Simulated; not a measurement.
Wanted: the native input for a run.

```
Task                : single point
Functional          : PBE0
Potentials or basis : built-in PAW
Cutoff              : 420 eV (not typed: the program's choice for these potentials)
k mesh              : 4 × 4 × 4
Occupations         : fermi-dirac, width 0.05 eV
Spin                : non-collinear spin, ferromagnetic start, spin-orbit coupling
Starting moments    : [[4.041, 4.041, 4.041], [0.0, 0.0, 0.0]] μB
```

The system is GdO.

```
CELL_PARAMETERS angstrom
3.11330 0.00000 0.00000
-1.55665 2.69620 0.00000
0.00000 0.00000 3.03843
ATOMIC_POSITIONS crystal
Gd 0.00000 0.00000 0.00000
O 0.66667 0.33333 0.50000
```

The cell comes from a database or a generator and needn't be the stable form of this composition.

The input as run:

input

```
crystal:
  lattice:
    - [3.11329958, 0.0, 0.0]
    - [-1.55664979, 2.69619652, 0.0]
    - [0.0, 0.0, 3.03842614]
  atoms:
    - { symbol: Gd, position: [0.0, 0.0, 0.0], spin: 6.999, spin_axis: [4.041, 4.041, 4.041] }
    - { symbol: O, position: [0.6666666667, 0.3333333333, 0.5] }
hamiltonian:
  xc: pbe0
  pseudopotentials: { kind: paw_fr }
magnetization:
  noncollinear: true
  spin_orbit: true
kpoints:
  mp_grid: { grid: [4, 4, 4] }
scf:
  occupations: { method: fermi_dirac, width: 0.05 }
output:
  forces: true
  stress: true
  eigenvalues: true
```

Results of the run:

The pressure is 32.1 GPa and the band gap on the k mesh is none (metal or under the smearing width).

Caveat: the k mesh is coarse (spacing up to 0.58 Å⁻¹), so the values aren't converged, least of all with exact exchange; moments are unreliable in this version under spin-orbit coupling with a hybrid or U, so they aren't listed; the magnetic or orbital state may not be the lowest; the pressure on the cell as given is tens of GPa; the pressure holds a Pulay correction of +0.4 GPa for the finite cutoff; the PAW data sets come from PBE, with cores solved anew for the run's functional, which leaves a small shift of forces and pressure; the thresholds are loose for stress.

It took 3.9 min on 1 × NVIDIA H100 80GB HBM3 with 2 threads of AMD EPYC 7R13 Processor (Zen 3), on a shared host, peak memory 2.1 GiB.
